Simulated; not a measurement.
# MgCd2Se3: a closer look at a trial structure, part 3 of 4

This session takes a relaxed cell of MgCd2Se3 and sets out to get the carriers' masses and see how the gap depends on the level of theory.

The steps go on from the part before.

### 5 Changing settings: symmetry.detect false, mp_grid.shift [0.5, 0.5, 0.5]

Input file input.yaml:

```yaml
crystal:
  lattice:
    - [4.3424622114, 0.0, 0.0]
    - [-2.1712311057, 3.7606825901, 0.0]
    - [0.0, 0.0, 21.1685868]
  atoms:
    - { symbol: Mg, position: [0.6666666667, 0.3333333333, 0.331817] }
    - { symbol: Mg, position: [0.3333333333, 0.6666666667, 0.831817] }
    - { symbol: Cd, position: [0.6666666667, 0.3333333333, 0.998463] }
    - { symbol: Cd, position: [0.6666666667, 0.3333333333, 0.668871] }
    - { symbol: Cd, position: [0.3333333333, 0.6666666667, 0.168871] }
    - { symbol: Cd, position: [0.3333333333, 0.6666666667, 0.498463] }
    - { symbol: Se, position: [0.6666666667, 0.3333333333, 0.125281] }
    - { symbol: Se, position: [0.6666666667, 0.3333333333, 0.454887] }
    - { symbol: Se, position: [0.6666666667, 0.3333333333, 0.795681] }
    - { symbol: Se, position: [0.3333333333, 0.6666666667, 0.295681] }
    - { symbol: Se, position: [0.3333333333, 0.6666666667, 0.625281] }
    - { symbol: Se, position: [0.3333333333, 0.6666666667, 0.954887] }
  symmetry: { detect: false }
basis:
  ecutwfc: 500
kpoints:
  mp_grid: { grid: [6, 6, 2], shift: [0.5, 0.5, 0.5] }
hamiltonian:
  xc: r2scan
scf:
  occupations: { method: gaussian, width: 0.02 }
output:
  forces: true
  eigenvalues: true
  stress: true
```

Command:

```sh
$ dft run input.yaml --threads 4 --pin off --max-ram 8192MiB --backend cpu --events-out ev --progress --plain --runs-dir out
```

The program printed:

```text
Warning: RAYON_NUM_THREADS=4 ignored (pool sized by the plan → 4); use --threads N
Engine: dft, x86_64-unknown-linux-gnu
Pseudopotentials: kind: paw
Pseudopotential: Mg, paw, valence charge 10, recommended cutoff 500 eV (meta_gga), Mg.paw
Pseudopotential: Cd, paw, valence charge 20, recommended cutoff 500 eV (meta_gga), Cd.paw
Pseudopotential: Se, paw, valence charge 16, recommended cutoff 500 eV (meta_gga), Se.paw
Functional definition: r2SCAN
  parameter k0 = 0.174
  parameter k1 = 0.065
  parameter a1 = 4.9479
  exchange = r2scan_x(k0 = k0, k1 = k1, a1 = a1)
  correlation = r2scan_c
Crystal: 12 atoms, lattice volume = 345.696 Å³
Basis set: ecut = 500 eV, 8687 PW (Γ), exchange–correlation on 128×128×640 points (64 copies of the dense FFT grid, shifted against one another)
Bands: 118, of which v1, the nominal top of the filled ones, is band 98 counted from 1 (97 counted from 0)
Symmetry: 1 space group operations
k-points: 36 of 72 (time reversal used)
Non-local potential: Mg, projectors of the file, l = 0: 3, l = 1: 2, l = 2: 1
Non-local potential: Cd, projectors of the file, l = 0: 3, l = 1: 2, l = 2: 2, l = 3: 1
Non-local potential: Se, projectors of the file, l = 0: 2, l = 1: 2, l = 2: 3, l = 3: 1
PAW form: soft (Blöchl's): semilocal exchange-correlation on the pseudo side does not see the compensation charge
PAW frozen core: Mg, regenerated for the run's functional (the file was generated under x = pbe(κ = 0.804, μ = 0.2195149727645171), c = pbe(β = 0.06672455060314922))
PAW frozen core: Cd, regenerated for the run's functional (the file was generated under x = pbe(κ = 0.804, μ = 0.2195149727645171), c = pbe(β = 0.06672455060314922))
PAW frozen core: Se, regenerated for the run's functional (the file was generated under x = pbe(κ = 0.804, μ = 0.2195149727645171), c = pbe(β = 0.06672455060314922))
PAW one-centre angular grid: Mg, 302 points (default); XC on 224 Gauss nodes
PAW one-centre angular grid: Cd, 590 points (default); XC on 160 Gauss nodes
PAW one-centre angular grid: Se, 590 points (default); XC on 160 Gauss nodes
Initial density: superposition of atomic densities (neutral atoms: chi_scale 0, normalization atom), corrected by the library's trained network
Initial wavefunctions: pseudopotential atomic-orbital guess
Functional: x = r2scan, c = r2scan; τ floored in thin density (d = 2e-4 eV/Å³)
SCF iter   1: F=—  HF=-69806.154584 eV  |F-HF|=—  |Δ(HF+E_count)|=         —  Δρ=5.25e-3  dr2=7.04e-2  dr2_τ=7.21e-2  ethr=1.77e-3  ⟨swp⟩=6.0  Hψ=14888  notcnv=0  defer=39
preconditioner: auto → Resta (q_TF=auto, 2.482 Å⁻¹)  ε∞=3.5  [insulator: Δε(μ)=2.082 eV  Ē_g=11.966 eV  σ=0.020 eV  W_gap=1.00  n_scr=94 (ndim 8)  ℏωp=18.7 eV  f_vac=0.194  D(μ)=0.00/eV (n_scr^D=0)  ε∞_Penn≈3.5]
SCF iter   2: F=—  HF=-69806.219069 eV  |F-HF|=—  |Δ(HF+E_count)|=   6.45e-2  Δρ=2.75e-3  dr2=1.85e-2  dr2_τ=2.09e-3  ethr=3.59e-5  ⟨swp⟩=3.0  Hψ=8586  notcnv=0  defer=516
SCF iter   3: F=—  HF=-69806.222674 eV  |F-HF|=—  |Δ(HF+E_count)|=   3.60e-3  Δρ=8.81e-4  dr2=2.71e-3  dr2_τ=1.48e-4  ethr=9.43e-6  ⟨swp⟩=2.0  Hψ=5736  notcnv=0  defer=336
automatic band count: iteration 3 solves 113 bands in place of 118: the levels show a gap, and the empty bands left out lie too high to hold charge; the band table lists the bands solved (type scf.n_extra_bands for more)
SCF iter   4: F=—  HF=-69806.223316 eV  |F-HF|=—  |Δ(HF+E_count)|=   6.42e-4  Δρ=2.09e-4  dr2=1.78e-4  dr2_τ=7.75e-6  ethr=1.38e-6  ⟨swp⟩=2.0  Hψ=5504  notcnv=0  defer=336
SCF iter   5: F=—  HF=-69806.223359 eV  |F-HF|=—  |Δ(HF+E_count)|=   4.33e-5  Δρ=7.27e-5  dr2=2.76e-5  dr2_τ=4.68e-7  ethr=9.06e-8  ⟨swp⟩=2.0  Hψ=6612  notcnv=0  defer=336
SCF iter   6: F=—  HF=-69806.223530 eV  |F-HF|=—  |Δ(HF+E_count)|=   1.71e-4  Δρ=2.27e-5  dr2=1.67e-6  dr2_τ=7.29e-8  ethr=1.41e-8  ⟨swp⟩=2.0  Hψ=5238  notcnv=0  defer=336
SCF iter   7: F=—  HF=-69806.223530 eV  |F-HF|=—  |Δ(HF+E_count)|=   5.92e-7  Δρ=7.94e-6  dr2=2.30e-7  dr2_τ=9.18e-9  ethr=8.52e-10  ⟨swp⟩=2.0  Hψ=7260  notcnv=0  defer=336
SCF iter   8: F=-69806.223530 eV  HF=-69806.223530 eV  |F-HF|=1.43e-9  |Δ(HF+E_count)|=   1.13e-7  Δρ=1.98e-6  dr2=1.87e-8  dr2_τ=9.77e-10  ethr=5.10e-11  ⟨swp⟩=9.0  Hψ=15883  notcnv=0
SCF 1 converged in 8 iterations: F = -69806.223530 eV  dr2 = 1.87e-8
SCF converged after 8 iterations
Free energy (F): -69806.223530 eV
Harris-Foulkes:  -69806.223530 eV  (|F-HF|=1.43e-9)
Internal energy: -69806.223530 eV  (E = F + TS)
E sigma→0 (E₀):  -69806.223530 eV
Fermi energy:    6.669374 eV
--- Per-component energies (eV) ---
  E_band       = -5437.523294
  E_kinetic    = 2884.035836
  E_local      = -35776.965833  (includes V_loc(G=0)·N_el)
  E_nonlocal   = -3243.132300
  E_hartree    = 16690.940301
  E_xc         = -1317.137076
  E_vxc        = -1696.294510  (∫ρ·V_xc dr)
  E_paw        = -28568.676149  (= ΣΔE_a)
  E_vpaw       = -1092.709720  (= ΣTr[D̂ρ^β])
  E_aug_tail   = -0.001235  (compensation charges beyond the density's cutoff)
  E_vtau       = 105.666908  (kinetic-family band-sum trace: ∫τ·v_τ [+ j·A + Jᵃ·Aᵃ] dr)
  E_ewald      = -20462.386953
  E_core_change = -12.900121  (= ΣΔE_core)
  E_smearing   = -0.000000  (= −TS)
  E_closure    = -0.000000  (closes the sum)
  Σ components = -69806.223530   (vs F -69806.223530, Δ=0.00e0)
--- Forces (eV/Å), atoms counted from 1 ---
  atom   1  Mg     0.00020699    -0.00012016     0.01420089
  atom   2  Mg    -0.00020698     0.00012014     0.01420095
  atom   3  Cd    -0.00068907     0.00039791    -0.00302523
  atom   4  Cd    -0.00059128     0.00034138    -0.01510028
  atom   5  Cd     0.00059125    -0.00034136    -0.01510033
  atom   6  Cd     0.00068910    -0.00039789    -0.00302517
  atom   7  Se    -0.00034907     0.00020152     0.00725113
  atom   8  Se    -0.00062604     0.00036181     0.02898591
  atom   9  Se     0.00029075    -0.00016812    -0.03228985
  atom  10  Se    -0.00029073     0.00016813    -0.03228993
  atom  11  Se     0.00034908    -0.00020153     0.00725117
  atom  12  Se     0.00062605    -0.00036182     0.02898604
  max |Σ_I F_I| component: 4.53e-5 eV/Å
--- Stress (GPa, compression-positive) ---
       -1.368193       0.009711      -0.000000
        0.009711      -1.356981      -0.000000
       -0.000000      -0.000000      -1.333957
  P = ⅓ Tr σ = -1.3530 GPa (-13.530 kbar)
--- Band table (eV; the first three rows and the last of 36) ---
  k-point 0: bands = ["-98.5538", "-98.5538", "-98.5365", "-98.5365", "-72.2653", "-72.2653", "-58.7149", "-58.7149", "-58.7147", "-58.7147", "-58.7119", "-58.7119", "-58.6969", "-58.6969", "-58.6968", "-58.6968", "-58.6967", "-58.6967", "-41.4692", "-41.4692", "-41.4668", "-41.4668", "-41.4664", "-41.4664", "-41.4620", "-41.4620", "-41.4619", "-41.4619", "-41.3557", "-41.3557", "-41.3557", "-41.3557", "-41.3316", "-41.3316", "-41.3311", "-41.3311", "-41.3270", "-41.3270", "-41.2649", "-41.2649", "-41.2545", "-41.2545", "-41.2544", "-41.2544", "-41.2341", "-41.2341", "-41.2341", "-41.2341", "-37.3676", "-37.3676", "-37.3614", "-37.3614", "-37.3613", "-37.3613", "-6.8554", "-6.8171", "-6.7194", "-6.6557", "-6.4659", "-6.4410", "-2.2223", "-2.2223", "-2.2042", "-2.2030", "-2.1893", "-2.1855", "-2.1737", "-2.1734", "-2.1335", "-2.1098", "-1.9528", "-1.9527", "-1.9493", "-1.9470", "-1.9393", "-1.9342", "-1.9085", "-1.9082", "-1.8324", "-1.7965", "1.9161", "2.1871", "2.8983", "3.4485", "4.0658", "4.1938", "4.2999", "4.4805", "4.5693", "4.6531", "4.7484", "4.9321", "5.0633", "5.1508", "5.2690", "5.4060", "5.4474", "5.5042", "8.2100", "8.6171", "9.1913", "9.3871", "9.9261", "10.0326", "11.3866", "11.5137", "11.7128", "11.7469", "12.0682", "12.3124", "12.3787", "12.6887", "12.7014"]
  k-point 1: bands = ["-98.5538", "-98.5538", "-98.5365", "-98.5365", "-72.2653", "-72.2653", "-58.7149", "-58.7149", "-58.7147", "-58.7147", "-58.7119", "-58.7119", "-58.6969", "-58.6969", "-58.6968", "-58.6968", "-58.6967", "-58.6967", "-41.4692", "-41.4692", "-41.4668", "-41.4668", "-41.4664", "-41.4664", "-41.4620", "-41.4620", "-41.4619", "-41.4619", "-41.3557", "-41.3557", "-41.3557", "-41.3557", "-41.3316", "-41.3316", "-41.3311", "-41.3311", "-41.3270", "-41.3270", "-41.2649", "-41.2649", "-41.2545", "-41.2545", "-41.2544", "-41.2544", "-41.2341", "-41.2341", "-41.2341", "-41.2341", "-37.3676", "-37.3676", "-37.3614", "-37.3614", "-37.3613", "-37.3613", "-6.8554", "-6.8171", "-6.7194", "-6.6557", "-6.4659", "-6.4410", "-2.2223", "-2.2223", "-2.2042", "-2.2030", "-2.1893", "-2.1855", "-2.1737", "-2.1734", "-2.1335", "-2.1098", "-1.9528", "-1.9527", "-1.9493", "-1.9470", "-1.9393", "-1.9342", "-1.9085", "-1.9082", "-1.8324", "-1.7965", "1.9161", "2.1871", "2.8983", "3.4485", "4.0658", "4.1938", "4.2999", "4.4805", "4.5693", "4.6531", "4.7484", "4.9321", "5.0633", "5.1508", "5.2690", "5.4060", "5.4474", "5.5042", "8.2100", "8.6171", "9.1913", "9.3871", "9.9261", "10.0326", "11.3866", "11.5137", "11.7128", "11.7469", "12.0682", "12.3124", "12.3787", "12.6887", "12.7014"]
  k-point 2: bands = ["-98.5538", "-98.5538", "-98.5366", "-98.5365", "-72.2653", "-72.2653", "-58.7150", "-58.7150", "-58.7148", "-58.7148", "-58.7119", "-58.7119", "-58.6969", "-58.6969", "-58.6968", "-58.6968", "-58.6968", "-58.6968", "-41.4692", "-41.4692", "-41.4668", "-41.4668", "-41.4664", "-41.4664", "-41.4620", "-41.4620", "-41.4619", "-41.4619", "-41.3557", "-41.3557", "-41.3557", "-41.3557", "-41.3316", "-41.3316", "-41.3311", "-41.3311", "-41.3270", "-41.3270", "-41.2648", "-41.2648", "-41.2545", "-41.2545", "-41.2544", "-41.2544", "-41.2340", "-41.2340", "-41.2340", "-41.2340", "-37.3676", "-37.3676", "-37.3619", "-37.3619", "-37.3615", "-37.3615", "-6.7004", "-6.6806", "-6.5804", "-6.5498", "-6.3694", "-6.3591", "-2.1777", "-2.1771", "-2.1596", "-2.1549", "-2.1182", "-2.1177", "-2.0804", "-2.0757", "-2.0145", "-2.0067", "-1.9767", "-1.9728", "-1.9358", "-1.9336", "-1.9255", "-1.9213", "-1.8899", "-1.8875", "-1.7154", "-1.6931", "2.1334", "2.1507", "2.5447", "2.7078", "3.0419", "3.1446", "3.4300", "3.6606", "4.1374", "4.1634", "4.2117", "4.5233", "4.6272", "4.7336", "4.9563", "5.0141", "5.0445", "5.1095", "9.1823", "9.2694", "9.6371", "9.9395", "10.3437", "10.5007", "11.0082", "11.2530", "11.4162", "11.6221", "11.8191", "12.0404", "12.5797", "12.6299", "12.8328"]
  k-point 35: bands = ["-98.5538", "-98.5538", "-98.5366", "-98.5365", "-72.2653", "-72.2653", "-58.7150", "-58.7150", "-58.7148", "-58.7148", "-58.7119", "-58.7119", "-58.6970", "-58.6970", "-58.6968", "-58.6968", "-58.6968", "-58.6968", "-41.4692", "-41.4692", "-41.4668", "-41.4668", "-41.4664", "-41.4664", "-41.4620", "-41.4620", "-41.4619", "-41.4619", "-41.3557", "-41.3557", "-41.3557", "-41.3557", "-41.3316", "-41.3316", "-41.3311", "-41.3311", "-41.3270", "-41.3270", "-41.2648", "-41.2648", "-41.2545", "-41.2545", "-41.2544", "-41.2544", "-41.2340", "-41.2340", "-41.2340", "-41.2340", "-37.3676", "-37.3676", "-37.3621", "-37.3621", "-37.3615", "-37.3615", "-6.6262", "-6.6166", "-6.5118", "-6.4982", "-6.3252", "-6.3217", "-2.1608", "-2.1598", "-2.1477", "-2.1436", "-2.0923", "-2.0918", "-2.0404", "-2.0338", "-1.9969", "-1.9963", "-1.9695", "-1.9677", "-1.9230", "-1.9225", "-1.8979", "-1.8973", "-1.8117", "-1.8076", "-1.6467", "-1.6362", "1.9290", "2.0303", "2.2193", "2.2863", "2.6610", "2.7802", "3.2687", "3.6211", "3.9696", "4.0387", "4.1456", "4.3798", "4.4682", "4.6400", "4.7314", "4.8052", "4.8865", "4.9448", "9.1311", "9.4359", "9.5431", "9.7967", "10.1842", "10.3331", "10.8707", "11.1364", "11.3190", "11.5309", "11.8081", "12.2673", "12.6593", "12.7543", "13.0703"]
```

Wall time 20 s (4 threads of AMD EPYC 9R45 (Zen 5), shared host); peak memory 2.5 GiB.

```tsv
run	ending	energy change	pressure (GPa)	gap (eV)	force (eV/Å)	cycles	time
step 4	converged	0	-1.3	1.52	0.03	8	49 s
variant	converged	-0.6 meV/atom	-1.4	2.09	0.03	8	20 s
```

Changing the use of symmetry and k-point mesh moves the energy by -0.6 meV/atom, and the gap on the mesh goes from 1.52 to 2.09 eV. The energy is not variational in the mesh, so the sign tells nothing. A gap read on a mesh depends on which points the mesh holds, and a coarse mesh shifts the density too.

(Continued in part 4 of 4.)
